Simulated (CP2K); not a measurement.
**CH5BN2 (SMILES B1NCN1): B3LYP/6-31G(d) (spherical functions)**

What is the energy change on altering one bond length of CH5BN2 at B3LYP/6-31G* (spherical functions)? 

The results are computed with CP2K 2026.2.

1 further run of the same task is left out (it didn't finish). Runs told in other sessions of the task aren't counted.

## (1) The structure to begin with

CH5BN2: 9 atoms, total charge 0, spin state singlet. As SMILES, `B1NCN1`. The shape is that of a PBE0-D4/def2-TZVP optimisation.

Bond lengths: B1–N2 1.430 Å, N2–C3 1.458 Å, B1–N4 1.430 Å, C3–N4 1.458 Å, B1–H5 1.191 Å, N2–H6 1.003 Å, C3–H7 1.097 Å, C3–H8 1.097 Å, N4–H9 1.003 Å. Some angles: B1–N2–C3 88.7°, N2–B1–N4 92.5°, N2–C3–N4 90.2°, B1–N4–C3 88.7°, B1–N2–H6 135.4°, C3–N2–H6 124.3°, N2–B1–H5 133.7°, N4–B1–H5 133.8°, N2–C3–H7 113.7°, N2–C3–H8 114.4°.

## (2) A single-point energy at B3LYP/6-31G(d) (spherical functions)

File job.inp:

```
&GLOBAL
 PROJECT job
 RUN_TYPE ENERGY
 PRINT_LEVEL MEDIUM
&END

&FORCE_EVAL
 METHOD Quickstep
 &DFT
  BASIS_SET_FILE_NAME ./6_31gs.basis
  POTENTIAL_FILE_NAME POTENTIAL
  &QS
   METHOD GAPW
   EPS_DEFAULT 1.0E-10
  &END
  # plane-wave cutoff in Ry
  &MGRID
   CUTOFF 280
   REL_CUTOFF 50
   NGRIDS 4
  &END
  &POISSON
   PERIODIC NONE
   POISSON_SOLVER MULTIPOLE
  &END
  # self-consistent field
  &SCF
   SCF_GUESS ATOMIC
   EPS_SCF 1.0E-07
   MAX_SCF 100
   ADDED_MOS 10
   &DIAGONALIZATION
    ALGORITHM STANDARD
   &END
   &MIXING
    METHOD DIRECT_P_MIXING
    ALPHA 0.4
   &END
  &END
  # functional
  &XC
   &XC_FUNCTIONAL
    &HYB_GGA_XC_B3LYP
    &END
   &END
   # exact exchange
   &HF
    FRACTION 0.2
    &SCREENING
     EPS_SCHWARZ 1.0E-10
    &END
    &MEMORY
     MAX_MEMORY 1050
    &END
   &END
  &END
  &PRINT
   &MOMENTS
    PERIODIC F
    REFERENCE COM
    MAX_MOMENT 1
   &END
   &MO ON
    ENERGIES T
    OCCUPATION_NUMBERS T
    NDIGITS 6
    &EACH
     QS_SCF 0
    &END
    ADD_LAST NUMERIC
   &END
   &LOWDIN ON
   &END
   &HIRSHFELD OFF
   &END
  &END
 &END
 &SUBSYS
  &CELL
   ABC 10.4 10.6 9.1
   PERIODIC NONE
  &END
  &COORD
   SCALED T
   B    0.44986058   0.57843396   0.43338462
   N    0.57505288   0.52619811   0.41067033
   C    0.54295673   0.42690566   0.51538462
   N    0.41587981   0.48220755   0.53642857
   H    0.39490865   0.66787736   0.38498901
   H    0.66376442   0.56128302   0.39631868
   H    0.54198558   0.33212264   0.46713187
   H    0.60226442   0.42674528   0.61501099
   H    0.33623558   0.43237736   0.55879121
  &END
  &KIND B
   BASIS_SET 6-31Gs
   POTENTIAL ALL
   LEBEDEV_GRID 194
   RADIAL_GRID 100
  &END
  &KIND N
   BASIS_SET 6-31Gs
   POTENTIAL ALL
   LEBEDEV_GRID 194
   RADIAL_GRID 100
  &END
  &KIND C
   BASIS_SET 6-31Gs
   POTENTIAL ALL
   LEBEDEV_GRID 194
   RADIAL_GRID 100
  &END
  &KIND H
   BASIS_SET 6-31Gs
   POTENTIAL ALL
   LEBEDEV_GRID 194
   RADIAL_GRID 100
  &END
 &END
&END
```

Run with:

```sh
$ OMP_NUM_THREADS=1 cp2k.psmp job.inp > job.out
```

The log of the run, cut to the lines that bear on the results:

```text
CP2K| version string:                                       CP2K version 2026.2
[...]
 GLOBAL| Method name                                                        CP2K
[...]
 GLOBAL| Run type                                                         ENERGY
[...]
 DFT| Spin restricted Kohn-Sham (RKS) calculation                            RKS
 DFT| Multiplicity                                                             1
[...]
 DFT| Charge                                                                   0
[...]
 FUNCTIONAL| HYB_GGA_XC_B3LYP:
[...]
 QS| Method:                                                                GAPW
[...]
 QS| Density cutoff [a.u.]:                                                140.0
[...]
 QS| Relative density cutoff [a.u.]:                                        25.0
[...]
                             - Atoms:                                          9
[...]
                             - Spherical basis functions:                     66
[...]
 Number of electrons:                                                         30
[...]
     1 P_Mix/Diag. 0.40E+00    3.6     0.80249710      -176.4035207979 -1.76E+02
[...]
    14 DIIS/Diag.  0.21E-06    1.3     0.00000009      -175.4846700043 -4.55E-13
  *** SCF run converged in    14 steps ***
[...]
  Overlap energy of the core charge distribution:               0.00001317278091
  Self energy of the core charge distribution:               -148.01660770857427
  Core Hamiltonian energy:                                    -25.58535403656904
  Hartree energy:                                              54.93580743064930
  Exchange-correlation energy:                                 -8.26473626557691
  Hartree-Fock Exchange energy:                                -4.83300290872782
[...]
                     Mulliken Population Analysis
 #  Atom  Element  Kind  Atomic population                           Net charge
       1     B        1          4.692574                              0.307426
       2     N        2          7.561427                             -0.561427
       3     C        3          6.008707                             -0.008707
       4     N        2          7.561022                             -0.561022
       5     H        4          1.050436                             -0.050436
       6     H        4          0.698867                              0.301133
       7     H        4          0.864251                              0.135749
       8     H        4          0.863929                              0.136071
       9     H        4          0.698786                              0.301214
 # Total charge                             30.000000                  0.000000
[...]
  Dipole moment [Debye]
    X=  0.6971314E+00 Y= -0.1157111E+01 Z=  0.5408062E+00  Total=      1.4551182
 ENERGY| Total FORCE_EVAL ( QS ) energy [hartree]           -175.484670004270725
[...]
```

Run time: 21 s. Hardware: 1 thread of Arm Neoverse V1, shared host; peak memory 0.57 GiB.

## (3) The distorted shape

File molecule.xyz:

```xyz
9

B     -0.530020     1.707544    -0.072927
N      0.771980     1.153844    -0.279627
C      0.438180     0.101344     0.673273
N     -0.883420     0.687544     0.864773
H     -1.101520     2.655644    -0.513327
H      1.694580     1.525744    -0.410227
H      0.420000    -1.707100    -0.117100
H      1.054980     0.099644     1.579873
H     -1.711720     0.159344     1.068273
```

File mol.inp:

```
&FORCE_EVAL
  METHOD Quickstep
  &DFT
    BASIS_SET_FILE_NAME ./6_31gs.basis
    POTENTIAL_FILE_NAME POTENTIAL
    CHARGE 0
    MULTIPLICITY 1
    &QS
      METHOD GAPW
      EPS_DEFAULT 1.0E-10
    &END QS
    &MGRID
      CUTOFF 280
      REL_CUTOFF 50
      NGRIDS 4
    &END MGRID
    &POISSON
      PERIODIC NONE
      POISSON_SOLVER MULTIPOLE
    &END POISSON
    &SCF
      SCF_GUESS ATOMIC
      EPS_SCF 1.0E-07
      MAX_SCF 80
      ADDED_MOS 5
      &DIAGONALIZATION
        ALGORITHM STANDARD
      &END DIAGONALIZATION
      &MIXING
        METHOD DIRECT_P_MIXING
        ALPHA 0.4
      &END MIXING
    &END SCF
    &XC
      &XC_FUNCTIONAL
        &HYB_GGA_XC_B3LYP
        &END HYB_GGA_XC_B3LYP
      &END XC_FUNCTIONAL
      &HF
        FRACTION 0.2
        &SCREENING
          EPS_SCHWARZ 1.0E-10
          SCREEN_ON_INITIAL_P F
        &END SCREENING
        &INTERACTION_POTENTIAL
          POTENTIAL_TYPE COULOMB
        &END INTERACTION_POTENTIAL
        &MEMORY
          MAX_MEMORY 1050
        &END MEMORY
      &END HF
    &END XC
    &PRINT
      &MOMENTS
        PERIODIC F
        REFERENCE COM
        MAX_MOMENT 1
      &END MOMENTS
      &MO ON
        ENERGIES T
        OCCUPATION_NUMBERS T
        NDIGITS 6
        &EACH
          QS_SCF 0
        &END EACH
        ADD_LAST NUMERIC
      &END MO
      &LOWDIN ON
      &END LOWDIN
      &HIRSHFELD OFF
      &END HIRSHFELD
    &END PRINT
  &END DFT
  &SUBSYS
    &CELL
      ABC [angstrom] 10.4 11.4 9.1
      PERIODIC NONE
    &END CELL
    &TOPOLOGY
      COORD_FILE_NAME molecule.xyz
      COORD_FILE_FORMAT XYZ
      &CENTER_COORDINATES
      &END CENTER_COORDINATES
    &END TOPOLOGY
    &KIND B
      BASIS_SET 6-31Gs
      POTENTIAL ALL
      LEBEDEV_GRID 194
      RADIAL_GRID 100
    &END KIND
    &KIND N
      BASIS_SET 6-31Gs
      POTENTIAL ALL
      LEBEDEV_GRID 194
      RADIAL_GRID 100
    &END KIND
    &KIND C
      BASIS_SET 6-31Gs
      POTENTIAL ALL
      LEBEDEV_GRID 194
      RADIAL_GRID 100
    &END KIND
    &KIND H
      BASIS_SET 6-31Gs
      POTENTIAL ALL
      LEBEDEV_GRID 194
      RADIAL_GRID 100
    &END KIND
  &END SUBSYS
&END FORCE_EVAL

&GLOBAL
  PROJECT mol
  RUN_TYPE ENERGY
  PRINT_LEVEL MEDIUM
&END GLOBAL
```

Run with:

```sh
$ OMP_NUM_THREADS=1 cp2k.psmp mol.inp > mol.out
```

The log of the run, cut to the lines that bear on the results:

```text
CP2K| version string:                                       CP2K version 2026.2
[...]
 GLOBAL| Method name                                                        CP2K
[...]
 GLOBAL| Run type                                                         ENERGY
[...]
 DFT| Spin restricted Kohn-Sham (RKS) calculation                            RKS
 DFT| Multiplicity                                                             1
[...]
 DFT| Charge                                                                   0
[...]
 FUNCTIONAL| HYB_GGA_XC_B3LYP:
[...]
 QS| Method:                                                                GAPW
[...]
 QS| Density cutoff [a.u.]:                                                140.0
[...]
 QS| Relative density cutoff [a.u.]:                                        25.0
[...]
                             - Atoms:                                          9
[...]
                             - Spherical basis functions:                     66
[...]
 Number of electrons:                                                         30
[...]
     1 P_Mix/Diag. 0.40E+00    3.9     0.79539808      -176.1750338234 -1.76E+02
[...]
    17 DIIS/Diag.  0.11E-06    1.4     0.00000005      -175.3725328232  2.84E-14
  *** SCF run converged in    17 steps ***
[...]
  Overlap energy of the core charge distribution:               0.00001243139539
  Self energy of the core charge distribution:               -148.01660770857427
  Core Hamiltonian energy:                                    -25.98098772857947
  Hartree energy:                                              55.30206324863195
  Exchange-correlation energy:                                 -8.12935114301363
  Hartree-Fock Exchange energy:                                -4.78992405557898
[...]
  Dipole moment [Debye]
    X=  0.4020470E+00 Y=  0.8893880E+00 Z=  0.9022292E+00  Total=      1.3291615
 ENERGY| Total FORCE_EVAL ( QS ) energy [hartree]           -175.372532823212282
[...]
```

Wall time 28 s (1 thread of Arm Neoverse V1, shared host); peak memory 0.62 GiB.

## (4) Results

Level: B3LYP/6-31G* (spherical functions).

| quantity | value |
| --- | --- |
| first shape: total energy | -175.48467 Eh |
| first shape: dipole moment | 1.46 D |
| first shape: HOMO energy | -6.31 eV |
| first shape: LUMO energy | 1.59 eV |
| first shape: HOMO–LUMO gap | 7.90 eV |
| distorted shape: total energy | -175.37253 Eh |
| distorted shape: dipole moment | 1.33 D |
| distorted shape: HOMO energy | -6.46 eV |
| distorted shape: LUMO energy | -1.34 eV |
| distorted shape: HOMO–LUMO gap | 5.13 eV |
| energy change with the C3–H7 bond stretched from 1.097 to 1.974 Å | 3.051 eV |

**Reading.** With the C3–H7 bond stretched from 1.097 to 1.974 Å the energy rises by 3.05 eV (294 kJ/mol). The first shape isn't relaxed at this level, so the change isn't measured from a minimum. A restricted reference can't describe the breaking bond well at this length.
